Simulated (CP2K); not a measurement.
# GFN2-xTB run of CH7GaSi (SMILES [CH3][GaH][SiH3]), part 2 of 2

CP2K 2026.2. The steps go on from the part before.

## 3. The distorted shape, same level

File run.inp:

```
&GLOBAL
    PROJECT_NAME run
    RUN_TYPE ENERGY
    PRINT_LEVEL MEDIUM
&END GLOBAL
&FORCE_EVAL
    METHOD QS
    &DFT
        &QS
            METHOD XTB
            EPS_DEFAULT 1.0E-10
            &XTB
                GFN_TYPE TBLITE
                &TBLITE
                    METHOD GFN2
                &END TBLITE
                CHECK_ATOMIC_CHARGES F
            &END XTB
        &END QS
        &POISSON
            PERIODIC NONE
            POISSON_SOLVER ANALYTIC
        &END POISSON
        &SCF
            SCF_GUESS ATOMIC
            EPS_SCF 1.0E-06
            MAX_SCF 150
            ADDED_MOS 4
            &DIAGONALIZATION
                ALGORITHM STANDARD
            &END DIAGONALIZATION
            &MIXING
                METHOD DIRECT_P_MIXING
                ALPHA 0.4
            &END MIXING
            &SMEAR ON
                METHOD FERMI_DIRAC
                ELECTRONIC_TEMPERATURE [K] 300
            &END SMEAR
        &END SCF
        &PRINT
            &MOMENTS
                PERIODIC F
                REFERENCE COM
                MAX_MOMENT 1
            &END MOMENTS
            &MO ON
                ENERGIES T
                OCCUPATION_NUMBERS T
                NDIGITS 6
                &EACH
                    QS_SCF 0
                &END EACH
                ADD_LAST NUMERIC
            &END MO
            &HIRSHFELD OFF
            &END HIRSHFELD
        &END PRINT
    &END DFT
    &SUBSYS
        &CELL
            ABC 20 21 19.2
            PERIODIC NONE
        &END CELL
        &COORD
            UNIT bohr
            C     -1.9351438     2.1569164    -1.5179074
            Ga     1.2486668     0.7683456    -0.1714775
            Si     1.6742331    -3.7001008     0.6928832
            H     -3.4488144     0.7632434    -1.6146614
            H     -1.6019851     2.8963662    -3.4204837
            H     -2.7480397     4.2263725    -0.0107714
            H      3.5127476     2.6491900     0.3060563
            H      1.1910301    -5.1946852    -1.6494323
            H      4.2032536    -4.4476764     1.6736511
            H     -0.2502640    -4.5123050     2.5875226
        &END COORD
        &TOPOLOGY
            &CENTER_COORDINATES
            &END CENTER_COORDINATES
        &END TOPOLOGY
    &END SUBSYS
&END FORCE_EVAL
```

Launch:

```
$ OMP_NUM_THREADS=1 cp2k.psmp -i run.inp -o run.out
```

Log:

```text
CP2K| version string:                                       CP2K version 2026.2
 CP2K| Input file name                                                   run.inp

 GLOBAL| Basis set file name                                           BASIS_SET
 GLOBAL| Potential file name                                           POTENTIAL
 GLOBAL| Coordinate file name                                      __STD_INPUT__
 GLOBAL| Method name                                                        CP2K
 GLOBAL| Project name                                                        run
 GLOBAL| Run type                                                         ENERGY
 GLOBAL| FFT library                                                       FFTW3
 GLOBAL| Diagonalization library                                       ScaLAPACK
 GLOBAL| Global print level                                               MEDIUM
 GLOBAL| Total number of message passing processes                             1
 GLOBAL| Number of threads for this process                                    1
 GLOBAL| CPU model name                                                  UNKNOWN

 CELL| Volume [angstrom^3]:                                          8064.000000
 CELL| Vector a [angstrom]:      20.000     0.000     0.000   |a| =    20.000000
 CELL| Vector b [angstrom]:       0.000    21.000     0.000   |b| =    21.000000
 CELL| Vector c [angstrom]:       0.000     0.000    19.200   |c| =    19.200000
 CELL| Angle (b,c), alpha [degree]:                                    90.000000
 CELL| Angle (a,c), beta  [degree]:                                    90.000000
 CELL| Angle (a,b), gamma [degree]:                                    90.000000
 CELL| Numerically orthorhombic:                                             YES
 CELL| Periodicity                                                          NONE

 GENERATE|  Preliminary Number of Bonds generated:                             0
 GENERATE|  Achieved consistency in connectivity generation.

                  #####   #####        #     #   #     #       #
                 #     # #     #      #    ##### #     #   # #####  ####
                 #     # #           #       #   ###   #       #   #    #
                 #     #  #####     #        #   #  #  #   #   #   ######
                 #   # #       #   #         #   #   # #   #   #   #
                 #    #  #     #  #          #   #  #  # # #   #    #   #
                  #### #  #####  #           #   ###   ##  #   #     ###

                                   GFN2-xTB
                                 Version 0.0

 xTB| Parameter file                                             xTB1_parameters
 xTB| Basis expansion STO-NG                                                   6
 xTB| Basis expansion STO-NG for Hydrogen                                      4
 xTB| Repulsive pair potential accuracy                               0.1000E-09
 xTB| Repulsive enhancement factor                                      0.000000
 xTB| Halogen interaction potential                                            T
 xTB| Halogen interaction potential cutoff radius                         20.000
 xTB| Nonbonded interactions                                                   F
 xTB| vdW potential type:                                              DFTD3(BJ)
 xTB| D3 Dispersion: Parameter                                         dftd3.dat
 xTB| Huckel constants ks kp kd                        1.850     2.250     2.000
 xTB| Huckel constants ksp k2sh                                  2.080     2.850
 xTB| Mataga-Nishimoto exponent                                            2.000
 xTB| Repulsion potential exponent                                         1.500
 xTB| Coordination number scaling kcn(s) kcn(p) kc     0.006    -0.003    -0.005
 xTB| Electronegativity scaling                                           -0.007
 xTB| Halogen potential scaling kxr kx2                          1.300     0.440
 xTB| SCC mixer:                                                       AUTO
 xTB| tblite accuracy:                                                 1.000E+00
 xTB| tblite SCC mixer damping:                                            0.400
 xTB| tblite SCC mixer iterations:                                           250
 xTB| tblite SCC mixer memory:                                               250
 xTB| tblite SCC mixer solver:                                         GVD
 xTB| tblite SCC mixer omega0:                                         1.000E-02
 xTB| tblite SCC mixer min weight:                                     1.000E+00
 xTB| tblite SCC mixer max weight:                                     1.000E+05
 xTB| tblite SCC mixer weight factor:                                  1.000E-02

 ATOMIC KIND INFORMATION

  1. Atomic kind: C                                     Number of atoms:       1

     Orbital Basis Set                                                 C _STO-4G

       Number of orbital shell sets:                                           2
       Number of orbital shells:                                               2
       Number of primitive Cartesian functions:                                8
       Number of Cartesian basis functions:                                    4
       Number of spherical basis functions:                                    4
       Norm type:                                                              3

     AE Potential information for                                         Carbon
       Gaussian exponent of the core charge distribution:               3.373250
       Electronic configuration (s p d ...):                       2   2   0   0

[... 102 lines left out ...]
 POISSON| Solver                                                        ANALYTIC
 POISSON| Periodicity                                                       NONE

 Extrapolation method: initial_guess

 Number of electrons:                                                         18
 Number of occupied orbitals:                                                  9
 Number of molecular orbitals:                                                29

 Number of orbital functions:                                                 29
 Number of independent orbital functions:                                     29

 SCF WAVEFUNCTION OPTIMIZATION

  Step     Update method      Time    Convergence         Total energy    Change
  ------------------------------------------------------------------------------
     1 TBLite/Diag 0.40E+00    0.0     0.95924841        -7.3597958720 -7.36E+00
     2 TBLite/Diag 0.40E+00    0.0     1.18369433        -8.0089598612 -6.49E-01
     3 TBLite/Diag 0.40E+00    0.0     0.33856768        -8.5423723336 -5.33E-01
     4 TBLite/Diag 0.40E+00    0.0     0.03799884        -8.5561717463 -1.38E-02
     5 TBLite/Diag 0.40E+00    0.0     0.08389606        -8.5639174724 -7.75E-03
     6 TBLite/Diag 0.40E+00    0.0     0.02590794        -8.5642371593 -3.20E-04
     7 TBLite/Diag 0.40E+00    0.0     0.00622197        -8.5644008588 -1.64E-04
     8 TBLite/Diag 0.40E+00    0.0     0.00517600        -8.5644453690 -4.45E-05
     9 TBLite/Diag 0.40E+00    0.0     0.00075396        -8.5644445183  8.51E-07
    10 TBLite/Diag 0.40E+00    0.0     0.00057525        -8.5644453990 -8.81E-07
    11 TBLite/Diag 0.40E+00    0.0     0.00026994        -8.5644454435 -4.45E-08
    12 TBLite/Diag 0.40E+00    0.0     0.00007432        -8.5644454509 -7.39E-09
    13 TBLite/Diag 0.40E+00    0.0     0.00001089        -8.5644454510 -1.12E-10
    14 TBLite/Diag 0.40E+00    0.0     0.00000322        -8.5644454511 -2.35E-11
    15 TBLite/Diag 0.40E+00    0.0     0.00000121        -8.5644454511 -4.28E-12
    16 TBLite/Diag 0.40E+00    0.0     0.00000018        -8.5644454511 -3.73E-14

  *** SCF run converged in    16 steps ***

  Core Hamiltonian energy:                                     -8.65613630439600
  Repulsive potential energy:                                   0.07032061518461
  Electrostatic energy:                                         0.02662790713594
  Self-consistent dispersion energy:                           -0.00526423615835
  Non-self consistent dispersion energy:                        0.00000656717394
  Correction for halogen bonding:                               0.00000000000000
  Electronic entropic energy:                                  -0.00000000000000
  Fermi energy:                                                -0.25177727728528

  Total energy:                                                -8.56444545105986
  Total energy (extrapolated to T->0):                         -8.56444545105986

 MULLIKEN POPULATION ANALYSIS

  # Atom   Element   Kind        Atomic population                    Net charge
       1     C          1                 4.131958                     -0.131958
       2     Ga         2                 3.046945                     -0.046945
       3     Si         3                 3.590640                      0.409360
[... 6 lines of this table left out ...]
      10     H          4                 1.088372                     -0.088372
 # Total charge                          18.000000                      0.000000

 TB_DIPOLE| Dipole type                                             non-periodic
 TB_DIPOLE| Ref. Point [Bohr]      19.47580633      20.08593823      18.44771559
 TB_DIPOLE| Moment [a.u.]          -0.33449380      -0.65085887      -0.08143188
 TB_DIPOLE| Moment [Debye]         -0.85019836      -1.65431808      -0.20697918
 TB_DIPOLE| Derivative [a.u.]       0.00000000       0.00000000       0.00000000

 MO| EIGENVALUES AND OCCUPATION NUMBERS
 MO|
 MO|  Index      Eigenvalue [a.u.]        Eigenvalue [eV]             Occupation
 MO|      1              -0.712394             -19.385213               2.000000
 MO|      2              -0.577324             -15.709798               2.000000
 MO|      3              -0.521768             -14.198028               2.000000
[... 25 lines of this table left out ...]
 MO|     29               1.654644              45.025147               0.000000
 MO| Sum:                                                              18.000000
 MO| E(Fermi):           -0.251777 a.u.         -6.851208 eV
 MO| Band gap:            0.144120 a.u.          3.921711 eV

 ENERGY| Total FORCE_EVAL ( QS ) energy [hartree]             -8.564445451059864

 MEMORY| Estimated peak process memory [MiB]                                 140

 -------------------------------------------------------------------------------
 ----                             MULTIGRID INFO                            ----
 -------------------------------------------------------------------------------
 total grid count     :          1122              cutoff [a.u.]            1.00

 -------------------------------------------------------------------------------
 -                                                                             -
 -                                T I M I N G                                  -
 -                                                                             -
 -------------------------------------------------------------------------------
 SUBROUTINE                       CALLS  ASD         SELF TIME        TOTAL TIME
                                MAXIMUM       AVERAGE  MAXIMUM  AVERAGE  MAXIMUM
 CP2K                                 1  1.0    0.002    0.002    0.031    0.031
 qs_energies                          1  2.0    0.000    0.000    0.025    0.025
 scf_env_do_scf                       1  3.0    0.000    0.000    0.022    0.022
 scf_env_do_scf_inner_loop           16  4.0    0.002    0.002    0.022    0.022
 qs_scf_new_mos                      16  5.0    0.000    0.000    0.014    0.014
 calculate_dm_sparse                 17  6.0    0.000    0.000    0.008    0.008
 cp_dbcsr_plus_fm_fm_t               17  7.0    0.000    0.000    0.008    0.008
 dbcsr_multiply_generic              17  8.0    0.000    0.000    0.006    0.006
 qs_ks_update_qs_env                 16  5.0    0.000    0.000    0.004    0.004
 rebuild_ks_matrix                   16  6.0    0.000    0.000    0.004    0.004
 build_tblite_ks_matrix              16  7.0    0.003    0.003    0.004    0.004
 copy_dbcsr_to_fm                    33  6.4    0.000    0.000    0.003    0.003
 qs_init_subsys                       1  2.0    0.001    0.001    0.003    0.003
 make_m2s                            34  9.0    0.000    0.000    0.003    0.003
 dbcsr_complete_redistribute         67  8.2    0.002    0.002    0.003    0.003
 -------------------------------------------------------------------------------

 -------------------------------------------------------------------------------
```

It took 0.22 s on 1 thread of Arm Neoverse V2, shared host.

## 4. Results

The summary covers parts 1 to 2.

At GFN2-xTB:

| quantity | value |
| --- | --- |
| first shape: total energy | -8.59402 Eh |
| first shape: dipole moment (from atomic charges alone) | 1.67 D |
| first shape: HOMO energy | -9.82 eV |
| first shape: LUMO energy | -5.90 eV |
| first shape: HOMO–LUMO gap | 3.92 eV |
| first shape: dispersion energy | -12.98 kJ/mol |
| distorted shape: total energy | -8.56445 Eh |
| distorted shape: dipole moment (from atomic charges alone) | 1.87 D |
| distorted shape: HOMO energy | -9.88 eV |
| distorted shape: LUMO energy | -5.96 eV |
| distorted shape: HOMO–LUMO gap | 3.92 eV |
| distorted shape: dispersion energy | -13.80 kJ/mol |
| energy change with the C1–H6 bond stretched from 1.093 to 1.421 Å | 0.805 eV |

What this shows: With the C1–H6 bond stretched from 1.093 to 1.421 Å the energy rises by 0.80 eV (18.6 kcal/mol). The first shape isn't relaxed at this level, so the change isn't measured from a minimum. The dipole (first shape) comes from point charges on the atoms alone, without atomic dipoles, so it is partial. The dipole (distorted shape) comes from point charges on the atoms alone, without atomic dipoles, so it is partial.
